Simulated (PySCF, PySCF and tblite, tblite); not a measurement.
**C₅H₈S₂: a path driven as rotation about a bond, and NMR exchange**

How fast is rotation about a bond in C₅H₈S₂ (`CSSC1=CCC1`), and when do the exchanging lines merge?

Computed with tblite 0.8.0 (tight binding) and PySCF 2.14.0 (DFT, with response routines of our own); each step states its level. Atoms count from 0 throughout.

### 1 The starting structure

15 atoms, charge 0, multiplicity 1; geometry from: force field or distance geometry start.

Bonds of the start (Å): C0–H7 1.10, C0–H8 1.09, C0–H9 1.08, C0–S1 1.81, C3–C4 1.33, C3–C6 1.52, C4–C5 1.51, C4–H10 1.09, C5–C6 1.54, C5–H11 1.09, C5–H12 1.09, C6–H13 1.09, C6–H14 1.10, S1–S2 2.06, S2–C3 1.76.

### 2 GFN2-xTB relaxation, start minimum

What the job is given:

```
{"job": {"xc": "GFN2-xTB", "basis": "xTB", "kind": "relax"}, "charge": 0, "multiplicity": 1}
C      2.957700     0.192100     0.027200
S      2.142300    -1.282200    -0.640200
S      0.763700    -1.692600     0.831700
C     -0.558500    -0.646100     0.332400
C     -0.925700    -0.071500    -0.809300
C     -2.156000     0.579600    -0.227100
C     -1.774400    -0.131100     1.081800
H      2.238000     1.019000     0.129000
H      3.413800    -0.017700     0.998800
H      3.731800     0.508500    -0.658600
H     -0.507700    -0.052400    -1.819900
H     -2.136500     1.670900    -0.164100
H     -3.117800     0.273200    -0.638300
H     -1.572900     0.539600     1.923300
H     -2.502200    -0.881200     1.413700
```

On the command line:

```console
$ OMP_NUM_THREADS=1 python ens_run.py task.json out
```

The driver reads the study from task.json and runs its stages one after another.

What it wrote:

```text
step      E/eV     max force
  0    -577.79162    1.060
  1    -577.81891    0.729
  2    -577.82967    0.278
  3    -577.83612    0.205
  4    -577.84217    0.146
  5    -577.84381    0.130
  6    -577.84554    0.094
  7    -577.84662    0.109
  8    -577.84767    0.125
  9    -577.84848    0.099
 10    -577.84915    0.071
 11    -577.84960    0.050
 12    -577.84993    0.056
 13    -577.85022    0.048
 14    -577.85048    0.046
 15    -577.85073    0.045
 16    -577.85100    0.054
 17    -577.85128    0.063
 18    -577.85156    0.058
 19    -577.85182    0.046
 20    -577.85209    0.049
 21    -577.85246    0.063
 22    -577.85295    0.064
 23    -577.85350    0.076
 24    -577.85398    0.073
 25    -577.85433    0.054
 26    -577.85458    0.044
 27    -577.85475    0.026
 28    -577.85487    0.030
 29    -577.85497    0.035
 30    -577.85507    0.033
 31    -577.85519    0.027
 32    -577.85534    0.032
 33    -577.85556    0.047
 34    -577.85587    0.061
 35    -577.85625    0.059
 36    -577.85662    0.061
 37    -577.85698    0.058
 38    -577.85737    0.054
 39    -577.85787    0.071
 40    -577.85842    0.063
 41    -577.85883    0.051
 42    -577.85912    0.046
 43    -577.85940    0.057
 44    -577.85979    0.072
 45    -577.86028    0.063
 46    -577.86074    0.049
 47    -577.86115    0.052
 48    -577.86161    0.070
 49    -577.86210    0.061
 50    -577.86256    0.050
 51    -577.86291    0.074
 52    -577.86326    0.057
 53    -577.86362    0.061
 54    -577.86399    0.043
 55    -577.86418    0.035
 56    -577.86441    0.039
 57    -577.86463    0.043
 58    -577.86485    0.032
 59    -577.86499    0.031
 60    -577.86508    0.026
 61    -577.86518    0.037
 62    -577.86532    0.041
 63    -577.86546    0.030
 64    -577.86557    0.031
 65    -577.86566    0.029
 66    -577.86574    0.023
 67    -577.86582    0.023
 68    -577.86589    0.023
 69    -577.86594    0.019
 70    -577.86597    0.016
 71    -577.86600    0.011
 72    -577.86602    0.012
 73    -577.86603    0.010
 74    -577.86603    0.005
 75    -577.86604    0.004
 76    -577.86604    0.003
```

Gain 0.074 eV; displacement 0.24 Å root mean square.

### 3 Relaxed scan, rotation

What the job is given:

```
{"job": {"xc": "GFN2-xTB", "basis": "xTB", "coordinate": [["t", [0, 1, 2, 3], 1.0]], "kind": "drive"}, "charge": 0, "multiplicity": 1}
C      2.988258     0.151154    -0.088958
S      2.103249    -1.398043    -0.470807
S      0.769114    -1.494419     1.062789
C     -0.565846    -0.542121     0.440375
C     -0.813150     0.127081    -0.686537
C     -2.175297     0.574208    -0.224522
C     -1.881475    -0.203755     1.084187
H      2.291171     0.982856    -0.123163
H      3.449397     0.071990     0.890231
H      3.747033     0.262968    -0.855759
H     -0.271494     0.289391    -1.598777
H     -2.290999     1.649719    -0.098146
H     -3.009903     0.185700    -0.805661
H     -1.812611     0.406511     1.982563
H     -2.531861    -1.055250     1.272708
```

What it wrote:

```text
point  coordinate     E/eV
  0    101.200     -577.85202
  1    116.100     -577.81720
  2    131.100     -577.77198
  3    146.200     -577.73041
  4    161.300     -577.70249
  5    176.400     -577.69119
  6    191.600     -577.69549
  7    206.700     -577.71552
  8    221.900     -577.75077
  9    236.900     -577.79599
 10    251.800     -577.83625
 11    266.600     -577.86130
```

The highest point is number 5, 3.7 kcal/mol above the first.

### 4 Nudged elastic band, leg 1

The job, as its differences from that of step 3:

```diff
@@ -1,2 +1,2 @@
-{"job": {"xc": "GFN2-xTB", "basis": "xTB", "coordinate": [["t", [0, 1, 2, 3], 1.0]], "kind": "drive"}, "charge": 0, "multiplicity": 1}
+{"job": {"xc": "GFN2-xTB", "basis": "xTB", "kind": "neb"}, "charge": 0, "multiplicity": 1}
 C      2.988258     0.151154    -0.088958
```

What it wrote:

```text
image   E - E0 / eV
  0       0.0000
  1       0.0413
  2       0.1316
  3       0.1765
  4       0.1300
  5       0.0423
  6      -0.0000
```

The highest point is number 3, 4.1 kcal/mol above the first.

### 5 Saddle search, leg 1

What the job is given:

```
{"job": {"xc": "GFN2-xTB", "basis": "xTB", "kind": "saddle"}, "charge": 0, "multiplicity": 1}
C      3.650873    -0.140595    -0.102743
S      1.999587     0.094655    -0.817504
S      0.890248    -0.223414     0.915740
C     -0.715823    -0.028285     0.276056
C     -1.246235     0.235665    -0.920261
C     -2.657758     0.208224    -0.394063
C     -2.036601    -0.117869     0.988465
H      3.895058     0.676137     0.571048
H      3.675299    -1.091654     0.419678
H      4.338158    -0.151253    -0.942153
H     -0.836983     0.418228    -1.894554
H     -3.174520     1.165375    -0.436244
H     -3.300372    -0.569885    -0.803253
H     -2.202244     0.629390     1.762194
H     -2.278687    -1.104720     1.377594
```

What it wrote:

```text
step      E/eV     max force
  0    -577.68957   0.0568
  1    -577.69190   0.1577
  2    -577.69195   0.0409
  3    -577.69282   0.0593
  4    -577.69304   0.0266
  5    -577.69310   0.0103
  6    -577.69311   0.0014
lowest wavenumbers (cm-1): -44.1 54.0 93.2 135.3 200.8 203.0
```

Point group Cs; 1 imaginary mode, 44i cm⁻¹, carried by C0, S1, S2. Steps downhill from it reached both ends.

### 6 Shieldings, start: BP86/pcSseg-1

What the job is given:

```
{"job": {"kind": "nmr", "xc": "BP86", "basis": "pcSseg-1", "pop": false}, "charge": 0, "multiplicity": 1}
C      2.988258     0.151154    -0.088958
S      2.103249    -1.398043    -0.470807
S      0.769114    -1.494419     1.062789
C     -0.565846    -0.542121     0.440375
C     -0.813150     0.127081    -0.686537
C     -2.175297     0.574208    -0.224522
C     -1.881475    -0.203755     1.084187
H      2.291171     0.982856    -0.123163
H      3.449397     0.071990     0.890231
H      3.747033     0.262968    -0.855759
H     -0.271494     0.289391    -1.598777
H     -2.290999     1.649719    -0.098146
H     -3.009903     0.185700    -0.805661
H     -1.812611     0.406511     1.982563
H     -2.531861    -1.055250     1.272708
```

What it wrote:

```text
coarse grid: 13640 points
cycle   1  E = -991.5664092048  dE =  7.774e-01  |g| = 5.287e-01  |ddm| = 3.833e+00
cycle   2  E = -991.4210798540  dE =  1.453e-01  |g| = 9.023e-01  |ddm| = 1.320e+00
cycle   3  E = -991.6338429156  dE = -2.128e-01  |g| = 1.654e-01  |ddm| = 1.075e+00
cycle   4  E = -991.6409175245  dE = -7.075e-03  |g| = 7.482e-02  |ddm| = 2.960e-01
cycle   5  E = -991.6422233344  dE = -1.306e-03  |g| = 2.848e-02  |ddm| = 1.027e-01
cycle   6  E = -991.6424240475  dE = -2.007e-04  |g| = 6.446e-03  |ddm| = 3.717e-02
cycle   7  E = -991.6424339079  dE = -9.860e-06  |g| = 2.209e-03  |ddm| = 8.848e-03
final grid: 122512 points
cycle   8  E = -991.7080877303  dE = -4.037e-05  |g| = 7.540e-03  |ddm| = 4.098e-02
cycle   9  E = -991.7080542974  dE =  3.343e-05  |g| = 1.359e-02  |ddm| = 1.820e-02
cycle  10  E = -991.7081006079  dE = -4.631e-05  |g| = 1.909e-03  |ddm| = 1.321e-02
cycle  11  E = -991.7081016298  dE = -1.022e-06  |g| = 5.239e-04  |ddm| = 2.735e-03
cycle  12  E = -991.7081017205  dE = -9.065e-08  |g| = 1.875e-04  |ddm| = 7.398e-04
cycle  13  E = -991.7081017302  dE = -9.666e-09  |g| = 4.668e-05  |ddm| = 2.666e-04
cycle  14  E = -991.7081017306  dE = -4.757e-10  |g| = 1.473e-05  |ddm| = 5.688e-05
converged SCF energy = -991.7081017306

GIAO shielding tensors (ppm)
atom      isotropic    diamagn.    paramagn.     s11        s22        s33       span
  0 C      155.415     251.628     -96.213    123.539    159.601    183.106     59.567
  1 S      464.533    1056.939    -592.407    266.951    423.566    703.081    436.130
  2 S      358.007    1056.400    -698.393    234.639    317.060    522.322    287.683
  3 C       35.852     260.325    -224.473    -61.597     50.477    118.677    180.274
  4 C       53.732     250.873    -197.141    -43.250     53.142    151.304    194.555
  5 C      152.378     254.333    -101.955    137.878    153.661    165.594     27.716
  6 C      147.618     250.585    -102.967    134.493    148.269    160.091     25.598
  7 H       29.045      32.178      -3.133     23.267     29.245     34.621     11.354
  8 H       29.435      29.383       0.052     24.950     27.298     36.058     11.108
  9 H       29.945      28.960       0.985     25.052     26.579     38.205     13.153
 10 H       25.415      33.629      -8.214     23.335     24.452     28.458      5.123
 11 H       29.100      29.908      -0.808     25.903     26.783     34.614      8.711
 12 H       29.086      29.031       0.055     25.752     26.639     34.868      9.116
 13 H       29.092      29.702      -0.609     26.242     27.068     33.967      7.725
 14 H       29.027      28.889       0.138     25.975     26.992     34.114      8.139
```

It took 27 s on 1 thread of Intel Xeon Platinum 8488C, shared host; peak memory 0.68 GiB.

Key values: HOMO -5.38 eV, LUMO -1.57 eV; dipole 1.91 D.

### 7 Shieldings, saddle of leg 1: BP86/pcSseg-1

What the job is given:

```
{"job": {"kind": "nmr", "xc": "BP86", "basis": "pcSseg-1", "pop": false}, "charge": 0, "multiplicity": 1}
C      3.647756    -0.154480    -0.104121
S      1.998896     0.062914    -0.829075
S      0.892365    -0.216566     0.912286
C     -0.714500    -0.018353     0.275884
C     -1.247127     0.236035    -0.921057
C     -2.658285     0.202383    -0.394426
C     -2.033161    -0.093000     0.993660
H      3.816278     0.604215     0.654420
H      3.731529    -1.150325     0.320935
H      4.351214    -0.033172    -0.921148
H     -0.839431     0.403711    -1.898761
H     -3.197650     1.146191    -0.457334
H     -3.280640    -0.598190    -0.791164
H     -2.192159     0.676235     1.746829
H     -2.275084    -1.067596     1.413070
```

What it wrote:

```text
coarse grid: 13640 points
cycle   1  E = -991.5569921949  dE =  7.713e-01  |g| = 5.278e-01  |ddm| = 3.797e+00
cycle   2  E = -991.4045485411  dE =  1.524e-01  |g| = 9.125e-01  |ddm| = 1.371e+00
cycle   3  E = -991.6235593240  dE = -2.190e-01  |g| = 1.768e-01  |ddm| = 1.108e+00
cycle   4  E = -991.6316467643  dE = -8.087e-03  |g| = 7.416e-02  |ddm| = 2.850e-01
cycle   5  E = -991.6329393996  dE = -1.293e-03  |g| = 2.737e-02  |ddm| = 9.425e-02
cycle   6  E = -991.6331168984  dE = -1.775e-04  |g| = 7.191e-03  |ddm| = 3.369e-02
cycle   7  E = -991.6331283446  dE = -1.145e-05  |g| = 2.890e-03  |ddm| = 1.008e-02
cycle   8  E = -991.6331305220  dE = -2.177e-06  |g| = 5.984e-04  |ddm| = 4.222e-03
final grid: 122512 points
cycle   9  E = -991.6988286537  dE = -4.132e-05  |g| = 6.066e-03  |ddm| = 3.788e-02
cycle  10  E = -991.6988059004  dE =  2.275e-05  |g| = 1.090e-02  |ddm| = 1.575e-02
cycle  11  E = -991.6988372161  dE = -3.132e-05  |g| = 1.333e-03  |ddm| = 1.177e-02
cycle  12  E = -991.6988376870  dE = -4.709e-07  |g| = 5.752e-04  |ddm| = 2.280e-03
cycle  13  E = -991.6988377630  dE = -7.599e-08  |g| = 2.320e-04  |ddm| = 7.197e-04
cycle  14  E = -991.6988377766  dE = -1.364e-08  |g| = 5.017e-05  |ddm| = 2.581e-04
cycle  15  E = -991.6988377773  dE = -6.410e-10  |g| = 1.728e-05  |ddm| = 7.625e-05
converged SCF energy = -991.6988377773

GIAO shielding tensors (ppm)
atom      isotropic    diamagn.    paramagn.     s11        s22        s33       span
  0 C      161.218     251.580     -90.362    146.546    154.509    182.600     36.054
  1 S      445.552    1059.158    -613.606    296.229    329.232    711.196    414.968
  2 S      366.396    1057.745    -691.349    217.776    276.020    605.392    387.616
  3 C       41.203     258.508    -217.306    -54.296     55.196    122.708    177.004
  4 C       53.673     251.597    -197.924    -38.330     57.089    142.261    180.590
  5 C      150.111     257.030    -106.919    138.178    153.954    158.202     20.025
  6 C      145.786     249.206    -103.419    133.475    142.662    161.221     27.746
  7 H       29.287      29.881      -0.594     23.810     27.432     36.618     12.809
  8 H       29.289      29.883      -0.594     23.814     27.435     36.617     12.803
  9 H       29.596      28.336       1.259     24.786     26.209     37.792     13.006
 10 H       25.976      33.951      -7.975     23.592     24.716     29.619      6.027
 11 H       28.993      29.444      -0.451     25.741     26.724     34.514      8.773
 12 H       28.993      29.444      -0.452     25.741     26.724     34.514      8.773
 13 H       28.962      29.225      -0.263     26.001     27.087     33.797      7.796
 14 H       28.961      29.226      -0.264     26.001     27.087     33.796      7.795
```

Wall time 32 s (1 thread of Intel Xeon Platinum 8488C, shared host); peak memory 0.69 GiB.

This run: HOMO -4.74 eV, LUMO -1.97 eV; dipole 0.68 D.

The fields below are evaluated on a grid from the run's orbitals.

Frontier orbitals at BP86/pcSseg-1, with the share of their density that lies nearest to each atom:

```
orbital  energy (eV)                          lies on
   HOMO        -4.74  S1, S2 about 36 % each; C4 14 %
   LUMO        -1.97           S1, S2 about 43 % each
```

ELF in a plane through or near 9 of the atoms.

Ten even steps from '0' (0.00) to '9' (1.00):
```
0000000000000000000000000000
0000000000000000000000000000
0000000000000000000000000000
0000000000011000000000000000
0000000000344200000000000000
0000000001687500022100000000
0000000001885611356300000000
0000013201717245721410000000
0000036520618374932620000000
0000142253773738659730000000
0005894382272268643152000000
0008999575751056274262000000
0008999151272045567551000000
0004995037881099853210000000
0000000015650199940000000000
0000000002210099920000000000
0000000000000057400000000000
0000000000000000000000000000
0000000000000000000000000000
0000000000000000000000000000
```
The map spans 13.9 Å across and 9.1 Å up, centred on the molecule. Atoms in the plane (x, y in Å): C0 (-3.7, 0.0), S1 (-2.0, -0.8), S2 (-0.9, 1.0), C3 (0.7, 0.3), C4 (1.2, -1.0), C5 (2.7, -0.5), C6 (2.1, 0.9), H9 (-4.4, -0.8), H10 (0.8, -2.0).

On the surface of density 0.002 e/bohr³ the electrostatic potential runs from -0.96 V near S1 to 1.00 V near H9.

### 8 Kinetics and line shapes

What the job is given:

```
{"job": {"smiles": "CSSC1=CCC1", "charge": 0, "mult": 1, "motion": "rotation", "what": "dichalcogenide", "atoms": [1, 2], "drives": [{"terms": [["t", [0, 1, 2, 3], 1.0]], "by": 180, "n": 12}], "study": "path", "level": {"kind": "nmr", "xc": "BP86", "basis": "pcSseg-1"}, "fields": [80, 90, 300], "first": 0, "seed": 212, "kind": "path"}, "charge": 0, "multiplicity": 1}
C      2.988258     0.151154    -0.088958
S      2.103249    -1.398043    -0.470807
S      0.769114    -1.494419     1.062789
C     -0.565846    -0.542121     0.440375
C     -0.813150     0.127081    -0.686537
C     -2.175297     0.574208    -0.224522
C     -1.881475    -0.203755     1.084187
H      2.291171     0.982856    -0.123163
H      3.449397     0.071990     0.890231
H      3.747033     0.262968    -0.855759
H     -0.271494     0.289391    -1.598777
H     -2.290999     1.649719    -0.098146
H     -3.009903     0.185700    -0.805661
H     -1.812611     0.406511     1.982563
H     -2.531861    -1.055250     1.272708
```

What it wrote:

```text
stationary points (kcal/mol above the start)
  n  kind          group   xTB      DFT    lowest mode
  0  minimum      C1       0.00     0.00      48.1
  1  saddle       Cs       3.99     6.36     -44.1
  2  minimum      C1      -0.00     0.00      47.7

GFN2-xTB energies: T/K, barrier G, reaction G (kcal/mol), k forward, k back (1/s)
 150.00     4.04    -0.01   4.03e+06   3.92e+06
 200.00     4.14    -0.01   1.26e+08   1.22e+08
 250.00     4.25    -0.01   1.01e+09   9.86e+08
 298.15     4.36    -0.01   3.93e+09   3.84e+09
 350.00     4.50    -0.01   1.13e+10    1.1e+10
 400.00     4.65    -0.02   2.41e+10   2.37e+10
 500.00     4.96    -0.02   7.11e+10   6.99e+10

BP86/pcSseg-1 + D3(BJ) energies: T/K, barrier G, reaction G (kcal/mol), k forward, k back (1/s)
 150.00     6.42    -0.01    1.4e+03   1.36e+03
 200.00     6.51    -0.01   3.19e+05   3.11e+05
 250.00     6.62    -0.01   8.47e+06   8.28e+06
 298.15     6.74    -0.01   7.13e+07   6.98e+07
 350.00     6.88    -0.01    3.7e+08   3.63e+08
 400.00     7.02    -0.02   1.22e+09   1.19e+09
 500.00     7.33    -0.02   6.51e+09    6.4e+09
```

Barriers by level (kcal/mol; entropies in cal/(mol K)). Zero-point and thermal terms come from xTB in every row. ΔG‡ leaves symmetry out; the rate counts one path; effective ΔG‡, where given, is the barrier that would give that rate by Eyring's equation alone:

```
                 level   ΔE‡  with zero-point   ΔH‡   ΔS‡  ΔG‡ (298 K)  ΔE of reaction  k at 298 K (1/s)  effective ΔG‡
              GFN2-xTB  3.99             3.87  3.41  -3.2         4.36            0.00           3.9e+09           4.36
BP86/pcSseg-1 + D3(BJ)  6.36             6.25  5.78  -3.2         6.74            0.00           7.1e+07           6.74
```

Sites that the driver pairs across this motion, and where their lines would merge (no couplings; faster rotations, inversion at nitrogen or exchange between molecules can average them sooner):

```csv
nucleus,sites: shielding (ppm),proton frequency (MHz),spread (Hz),coalescence (K),lines at 298 K
¹H,H13: 29.09; H14: 29.03,80,5,122,1
¹H,H13: 29.09; H14: 29.03,90,6,123,1
¹H,H13: 29.09; H14: 29.03,300,20,129,1
```

### 9 Outcome

| quantity | value |
| --- | --- |
| barrier (BP86/pcSseg-1 + D3(BJ)) | ΔE‡ 6.4, ΔG‡(298 K) 6.7 kcal/mol |
| barrier (GFN2-xTB) | ΔE‡ 4.0 kcal/mol |
| rate at 298 K | 7.1e+07 s⁻¹ |
| end of the path | the start, renumbered or mirrored |
| coalescence of ¹H H13 | 129 K at 300 MHz |

What this shows: The barrier is 6.4 kcal/mol at the DFT level (xTB: 4.0); with thermal terms and the count of paths the DFT value gives a rate of 7.1e+07 s⁻¹ at 298 K. An error of 1.4 kcal/mol changes that rate tenfold. The ¹H lines of H13 and its partners, 20 Hz apart at 300 MHz, merge at 129 K, so by this path alone the exchange at 298 K is fast for them; other paths were not followed.
